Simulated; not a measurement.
# GaAs: what a guessed cell relaxes into, part 3 of 3

Aim: relax a trial structure of GaAs and see where it ends.

DFT PBE+D3(BJ), scalar-relativistic, plane waves, PAW.

## 7. Relaxation repeated from the relaxed cell

Input file input.yaml:

```yaml
crystal:
  lattice:
    - [4.080160111, 0.0, 0.0]
    - [-2.0400800555, 3.5335223076, 0.0]
    - [0.0, 0.0, 7.0315408252]
  atoms:
    - { symbol: Ga, position: [0.0, 0.0, 0.75] }
    - { symbol: Ga, position: [0.0, 0.0, 0.25] }
    - { symbol: As, position: [0.3333333333, 0.6666666667, 0.75] }
    - { symbol: As, position: [0.6666666667, 0.3333333333, 0.25] }
basis:
  ecutwfc: 420
kpoints:
  mp_grid: { grid: [12, 12, 8] }
hamiltonian:
  xc: pbe
  dispersion: d3bj
scf:
  occupations: { method: gaussian, width: 0.1 }
output:
  forces: true
  stress: true
  eigenvalues: true
  write_density: true
  write_potential: true
  elf: true
  volumetric_format: npy
relax:
  adjacent_minimum: "off"
  f_tol: 0.01
  max_steps: 80
  cell: { stress_tol: 0.05 }
```

On the command line:

```
dft run input.yaml --threads 1 --pin off --max-ram 2560MiB --backend cpu --events-out ev --progress --plain --runs-dir out
```

Standard output:

```text
Warning: RAYON_NUM_THREADS=1 ignored (pool sized by the plan → 1); use --threads N
Engine: dft, aarch64-unknown-linux-gnu
Pseudopotentials: kind: paw
Pseudopotential: Ga, paw, valence charge 13, recommended cutoff 420 eV (normal), Ga.paw
Pseudopotential: As, paw, valence charge 15, recommended cutoff 420 eV (normal), As.paw
Functional definition: PBE
  parameter kappa = 0.804
  parameter beta = 0.06672455060314922
  exchange = pbe_x(kappa = kappa, mu = beta*pi^2/3)
  correlation = pbe_c(beta = beta)
Crystal: 4 atoms, lattice volume = 101.376 Å³
Basis set: ecut = 420 eV, 1979 PW (Γ), exchange–correlation on 60×60×96 points (8 copies of the dense FFT grid, shifted against one another)
Bands: 34, of which v1, the nominal top of the filled ones, is band 28 counted from 1 (27 counted from 0)
Symmetry: 24 space group operations
Space group: P63/mmc (ITA 194), of the structure as read, at distance tolerance 4.7e-5 Å
k-points: 95 of 1152
Non-local potential: Ga, projectors of the file, l = 0: 2, l = 1: 2, l = 2: 3, l = 3: 1
Non-local potential: As, projectors of the file, l = 0: 2, l = 1: 2, l = 2: 3, l = 3: 1
PAW form: soft (Blöchl's): semilocal exchange-correlation on the pseudo side does not see the compensation charge
PAW one-centre angular grid: Ga, 590 points (default); XC on 64 Gauss nodes
PAW one-centre angular grid: As, 590 points (default); XC on 64 Gauss nodes
Initial density: superposition of atomic densities (neutral atoms: chi_scale 0, normalization atom), corrected by the library's trained network
Initial wavefunctions: pseudopotential atomic-orbital guess
Functional: x = pbe(κ = 0.804, μ = 0.2195149727645171), c = pbe(β = 0.06672455060314922)
SCF iter   1: F=—  HF=-17278.938269 eV  |F-HF|=—  |Δ(HF+E_count)|=         —  Δρ=3.20e-3  dr2=9.54e-3  ethr=1.77e-3  ⟨swp⟩=5.8  Hψ=12412  notcnv=0  defer=3
preconditioner: auto → LDOS  [metal: Δε(μ)=0.040 eV  Ē_g=14.425 eV  σ=0.100 eV  W_gap=0.22  n_scr=22 (ndim 8)  ℏωp=22.1 eV  f_vac=0.043  D(μ)=0.65/eV (n_scr^D=2)  β→1.0]
SCF iter   2: F=—  HF=-17278.934733 eV  |F-HF|=—  |Δ(HF+E_count)|=   3.54e-3  Δρ=1.18e-3  dr2=1.77e-3  ethr=1.70e-5  ⟨swp⟩=2.0  Hψ=5724  notcnv=0  defer=5
SCF iter   3: F=—  HF=-17278.934222 eV  |F-HF|=—  |Δ(HF+E_count)|=   5.12e-4  Δρ=5.32e-4  dr2=3.50e-4  ethr=3.16e-6  ⟨swp⟩=2.0  Hψ=5352  notcnv=0  defer=7
SCF iter   4: F=—  HF=-17278.933975 eV  |F-HF|=—  |Δ(HF+E_count)|=   2.47e-4  Δρ=7.19e-5  dr2=6.74e-6  ethr=6.26e-7  ⟨swp⟩=2.0  Hψ=4793  notcnv=0  defer=7
SCF iter   5: F=—  HF=-17278.933985 eV  |F-HF|=—  |Δ(HF+E_count)|=   9.85e-6  Δρ=3.17e-5  dr2=5.54e-7  ethr=1.20e-8  ⟨swp⟩=2.0  Hψ=5743  notcnv=0  defer=7
SCF iter   6: F=-17278.933985 eV  HF=-17278.933985 eV  |F-HF|=3.28e-8  |Δ(HF+E_count)|=   9.53e-8  Δρ=4.93e-6  dr2=1.67e-8  ethr=1.79e-10  ⟨swp⟩=11.9  Hψ=26986  notcnv=0
SCF 1 converged in 6 iterations: F = -17278.933985 eV  dr2 = 1.67e-8
relax step   1: F+E_penalty+E_count = -17278.93398484 eV  Δ(F+E_penalty+E_count) = +0.000e0 eV  max|allowed force component| = 1.712e-16 eV/Å  Δτ_max = 0.0000 Å  P = +0.010 GPa  Ω = 101.376 Å³  (6 SCF iters, dr2 threshold 1.00e-7 eV, accepted)
Initial density: handed on by an earlier stage of this run
Initial wavefunctions: pseudopotential atomic-orbital guess (no wavefunctions were taken with the density)
iter 1 solved again at ethr=1.30e-7 eV; its pass at ethr=3.10e-3 eV (dr2=7.29e-5 eV) is discarded
SCF iter   1: F=—  HF=-17278.933977 eV  |F-HF|=—  |Δ(HF+E_count)|=         —  Δρ=5.13e-6  dr2=1.78e-8  ethr=1.30e-7  ⟨swp⟩=2.7  Hψ=19282  notcnv=0
eigensolver tolerance schedule: the retry pair's looser diagonalisation over-reported the residual by 4100.44 of it (diagonalisation noise at 0.21 of the residual, at the tolerance the schedule requests for it); recorded, not acted on — ethr = c·dr2/N_el stays at c = 1.0e-1
preconditioner: auto → LDOS  [metal: Δε(μ)=0.041 eV  Ē_g=14.435 eV  σ=0.100 eV  W_gap=0.23  n_scr=22 (ndim 8)  ℏωp=22.1 eV  f_vac=0.041  D(μ)=0.65/eV (n_scr^D=2)  β→1.0]
SCF iter   2: F=—  HF=-17278.933985 eV  |F-HF|=—  |Δ(HF+E_count)|=   8.11e-6  Δρ=4.72e-6  dr2=1.87e-8  ethr=3.18e-11  ⟨swp⟩=3.0  Hψ=6649  notcnv=0
SCF iter   3: F=—  HF=-17278.933985 eV  |F-HF|=—  |Δ(HF+E_count)|=   1.72e-8  Δρ=1.63e-6  dr2=2.53e-9  ethr=3.18e-11  ⟨swp⟩=2.0  Hψ=5903  notcnv=0
SCF iter   4: F=—  HF=-17278.933985 eV  |F-HF|=—  |Δ(HF+E_count)|=   1.16e-9  Δρ=1.79e-7  dr2=2.58e-11  ethr=1.00e-12  ⟨swp⟩=4.9  Hψ=17147  notcnv=0
SCF iter   5: F=-17278.933985 eV  HF=-17278.933985 eV  |F-HF|=1.82e-11  |Δ(HF+E_count)|=  1.09e-11  Δρ=7.55e-8  dr2=4.50e-12  ethr=1.00e-12  ⟨swp⟩=5.9  Hψ=15325  notcnv=0
SCF 2 converged in 5 iterations: F = -17278.933985 eV  dr2 = 4.50e-12
relax step   2: F+E_penalty+E_count = -17278.93398486 eV  Δ(F+E_penalty+E_count) = -1.509e-8 eV  max|allowed force component| = 2.781e-16 eV/Å  Δτ_max = 0.0000 Å  P = +0.010 GPa  Ω = 101.376 Å³  stress off target by 1.32e-2 GPa  SCF on the basis re-selected at this cell (its energy is not comparable with the rows above)  (5 SCF iters)
basis re-selected at this cell: Δ(F+E_penalty+E_count) = -1.509e-8 eV, ΔP = -0.000 GPa vs the last step (what re-selecting the basis moved, of the pressure what is left beyond the Pulay correction that the steps carried, after the strain that the cell walked since its last selection, with what the two solves' SCF thresholds leave and, on support functions, any second-order correction that the steps lacked; it is no measure of the basis error at this ecutwfc). This SCF's stress stands 1.32e-2 GPa from its target on what of the cell is left free (relax.cell.stress_tol is 5.00e-2 GPa) and its largest allowed force component is 2.78e-16 eV/Å (relax.f_tol is 1.00e-2 eV/Å): within both
SCF converged after 5 iterations
Free energy (F): -17278.933985 eV
Harris-Foulkes:  -17278.933985 eV  (|F-HF|=1.82e-11)
Internal energy: -17278.930721 eV  (E = F + TS)
E sigma→0 (E₀):  -17278.932353 eV
Entropy (-TS):   -0.003264 eV (-0.816 meV/atom)
Fermi energy:    6.868582 eV
--- Per-component energies (eV) ---
  E_band       = -710.669951
  E_kinetic    = 436.027683
  E_local      = -8313.942100  (includes V_loc(G=0)·N_el)
  E_nonlocal   = -492.699445
  E_hartree    = 4144.456719
  E_xc         = -295.187777
  E_vxc        = -272.465556  (∫ρ·V_xc dr)
  E_paw        = -7646.997016  (= ΣΔE_a)
  E_vpaw       = -356.503574  (= ΣTr[D̂ρ^β])
  E_aug_tail   = -0.000230  (compensation charges beyond the density's cutoff)
  E_ewald      = -5109.434999
  E_disp       = -1.153555  (pairwise vdW)
  E_smearing   = -0.003264  (= −TS)
  E_closure    = 0.000000  (closes the sum)
  Σ components = -17278.933985   (vs F -17278.933985, Δ=0.00e0)
--- Forces (eV/Å), atoms counted from 1 ---
  atom   1  Ga    -0.00000000     0.00000000     0.00000000
  atom   2  Ga    -0.00000000    -0.00000000     0.00000000
  atom   3  As    -0.00000000    -0.00000000     0.00000000
  atom   4  As     0.00000000     0.00000000     0.00000000
  max |Σ_I F_I| component: 6.94e-17 eV/Å
--- Stress (GPa, compression-positive) ---
        0.008753      -0.000000      -0.000000
        0.000000       0.008753       0.000000
       -0.000000       0.000000       0.013153
  P = ⅓ Tr σ = 0.0102 GPa (0.102 kbar)
--- Band table (eV; the first three rows and the last of 95) ---
  k-point 0: bands = ["-28.4956", "-28.4956", "-28.4956", "-28.4956", "-28.3969", "-28.3969", "-28.3966", "-28.3966", "-28.3804", "-28.3802", "-8.5339", "-8.4992", "-8.4159", "-8.4159", "-8.4123", "-8.4123", "-8.3593", "-8.3593", "-8.3406", "-8.3406", "-5.4598", "-4.7540", "2.7629", "5.5057", "5.5057", "5.6067", "5.6067", "5.9493", "6.6610", "6.8048", "10.9399", "10.9399", "10.9594", "10.9594"]
  k-point 1: bands = ["-28.4956", "-28.4956", "-28.4956", "-28.4956", "-28.3969", "-28.3969", "-28.3966", "-28.3966", "-28.3804", "-28.3803", "-8.5325", "-8.5005", "-8.4158", "-8.4158", "-8.4125", "-8.4125", "-8.3586", "-8.3586", "-8.3414", "-8.3414", "-5.4370", "-4.7861", "2.8645", "5.5105", "5.5105", "5.6039", "5.6039", "5.8251", "6.6012", "6.7890", "10.9256", "10.9256", "10.9427", "10.9427"]
  k-point 2: bands = ["-28.4956", "-28.4956", "-28.4956", "-28.4956", "-28.3969", "-28.3969", "-28.3967", "-28.3967", "-28.3804", "-28.3803", "-8.5288", "-8.5042", "-8.4154", "-8.4154", "-8.4128", "-8.4128", "-8.3566", "-8.3566", "-8.3434", "-8.3434", "-5.3705", "-4.8746", "3.1587", "5.4200", "5.5240", "5.5240", "5.5956", "5.5956", "6.5440", "6.7449", "10.8917", "10.8917", "10.9033", "10.9033"]
  k-point 94: bands = ["-28.4955", "-28.4955", "-28.4955", "-28.4955", "-28.3971", "-28.3971", "-28.3970", "-28.3970", "-28.3792", "-28.3792", "-8.4785", "-8.4785", "-8.4178", "-8.4178", "-8.3653", "-8.3653", "-8.3627", "-8.3627", "-8.3556", "-8.3556", "-3.5008", "-3.5008", "-0.1639", "-0.1639", "2.5457", "2.5457", "6.5657", "6.5657", "8.4904", "8.4904", "11.9647", "11.9647", "12.0105", "12.0105"]
--- Relaxed structure (1 steps of the walk, 1 accepted, 1 SCFs on fresh bases) ---
  F+E_penalty+E_count = -17278.93398486 eV   max|allowed force component| = 2.781e-16 eV/Å   (the final SCF, on the basis selected at the relaxed cell)
  cell:  # Å, volume = 101.3761 Å³
    - [4.080160110980407, 0.0, 0.0]
    - [-2.0400800554902037, 3.5335223076169675, 0.0]
    - [0.0, 0.0, 7.0315408252]
  atoms:
    - { symbol: Ga, position: [0.0, 0.0, 0.7499999999999999] }
    - { symbol: Ga, position: [0.0, 0.0, 0.24999999999999997] }
    - { symbol: As, position: [0.3333333333333333, 0.6666666666666667, 0.7499999999999999] }
    - { symbol: As, position: [0.6666666666666667, 0.3333333333333333, 0.24999999999999997] }
```

Run time: 76 s. Hardware: 1 thread of Arm Neoverse N1, shared host; peak memory 0.54 GiB.

The steps of the relaxation:

```
step  E - E(step 1) (eV/cell)  largest force component (eV/Å)  pressure (GPa)  volume (Å³)
   1                   0.0000                          0.0000            0.01       101.38
   2                   0.0000                          0.0000            0.01       101.38
```

Step 1 is the start. Step 2 repeats the geometry before it on a plane-wave basis chosen anew for that cell, so its energy need not be comparable with the rows above.

|  | before | after | change |
| --- | --- | --- | --- |
| a (Å) | 4.080 | 4.080 | 0.0 % |
| b (Å) | 4.080 | 4.080 | 0.0 % |
| c (Å) | 7.032 | 7.032 | 0.0 % |
| volume (Å³/atom) | 25.34 | 25.34 | 0.0 % |
| shortest distance (Å) | 2.356 | 2.356 | 0.0 % |
| space group (0.01 Å) | P6_3/mmc | P6_3/mmc | same |

The run keeps the 24 symmetry operations of the start, so it could not have lowered the symmetry.

Density in a lattice plane of the grid's cell (edges 4.08 and 4.08 Å, at 0.250 of the third edge), which holds Ga and As.

Values in e/Å³, 12 rows by 12 columns:
```
16.40  3.10  0.51  0.20  0.13  0.11  0.11  0.14  0.21  0.48  2.51 13.75
 1.51  0.51  0.20  0.10  0.06  0.05  0.06  0.10  0.19  0.47  1.30  2.53
 0.42  0.20  0.10  0.05  0.03  0.03  0.05  0.10  0.20  0.40  0.61  0.62
 0.29  0.13  0.06  0.03  0.02  0.03  0.06  0.14  0.28  0.46  0.55  0.46
 0.25  0.11  0.05  0.03  0.03  0.05  0.12  0.26  0.51  0.79  0.77  0.51
 0.25  0.11  0.06  0.05  0.06  0.12  0.27  0.71  2.31  3.75  1.98  0.61
 0.26  0.14  0.10  0.10  0.14  0.26  0.71  4.10 15.23 13.88  3.69  0.63
 0.29  0.21  0.19  0.20  0.28  0.51  2.31 15.23 33.88 15.23  2.31  0.51
 0.42  0.48  0.47  0.40  0.46  0.79  3.75 13.88 15.23  4.17  0.87  0.47
 1.51  2.51  1.30  0.61  0.55  0.77  1.98  3.69  2.31  0.87  0.57  0.66
16.40 13.75  2.53  0.62  0.46  0.51  0.61  0.63  0.51  0.47  0.66  3.12
52.31 16.40  1.51  0.42  0.29  0.25  0.25  0.26  0.29  0.42  1.51 16.40
```
Columns run along the first of these edges and rows up along the second, over one cell in 12 and 12 even steps from the bottom left corner. Atoms in the plane (fractional): Ga at (0.00, 0.00), As at (0.67, 0.33).

ELF in the same plane.

Values, 12 rows by 12 columns:
```
0.04 0.16 0.27 0.33 0.34 0.29 0.29 0.34 0.35 0.29 0.15 0.04
0.21 0.27 0.26 0.20 0.12 0.10 0.12 0.20 0.27 0.28 0.22 0.16
0.37 0.33 0.20 0.07 0.03 0.03 0.07 0.20 0.35 0.37 0.37 0.37
0.58 0.34 0.12 0.03 0.01 0.03 0.12 0.34 0.58 0.67 0.69 0.67
0.54 0.29 0.10 0.03 0.03 0.10 0.29 0.52 0.65 0.70 0.70 0.65
0.49 0.29 0.12 0.07 0.12 0.29 0.48 0.57 0.53 0.48 0.55 0.58
0.53 0.34 0.20 0.20 0.34 0.52 0.57 0.44 0.21 0.20 0.44 0.58
0.58 0.35 0.27 0.35 0.58 0.65 0.53 0.21 0.32 0.21 0.53 0.65
0.37 0.29 0.28 0.37 0.67 0.70 0.48 0.20 0.21 0.48 0.69 0.65
0.21 0.15 0.22 0.37 0.69 0.70 0.55 0.44 0.53 0.69 0.65 0.38
0.04 0.04 0.16 0.37 0.67 0.65 0.58 0.58 0.65 0.65 0.38 0.16
0.48 0.04 0.21 0.37 0.58 0.54 0.49 0.53 0.58 0.37 0.21 0.04
```
Columns run along the first of these edges and rows up along the second, over one cell in 12 and 12 even steps from the bottom left corner. Atoms in the plane (fractional): Ga at (0.00, 0.00), As at (0.67, 0.33).

Both are smooth fields of the valence electrons: close to the nuclei they are not physical.

The highest ELF values outside the cores: 0.77 beside As, off the lines to its neighbours, 1.2 Å from As.

## 8. What came out

What follows sums up all 3 parts. Changes of volume or cell count from the first structure of part 1.

| quantity | value |
| --- | --- |
| symmetry at the end (tolerance 0.05 Å) | space group P6_3/mmc (No. 194) |
| conventional cell | a = 4.080 Å, b = 4.080 Å, c = 7.032 Å, α = 90.00°, β = 90.00°, γ = 120.00° |
| volume | 25.34 Å³/atom |
| energy over the elements | +0.20 eV/atom |
| gap on the mesh | none (metal) |

The space group P6_3/mmc (No. 194) is kept, and the volume per atom shrinks by 15.6 % from the first guess. With a positive formation energy it can't be a ground state. No finished test with a distortion of lower symmetry is shown, so the end may be a saddle point.
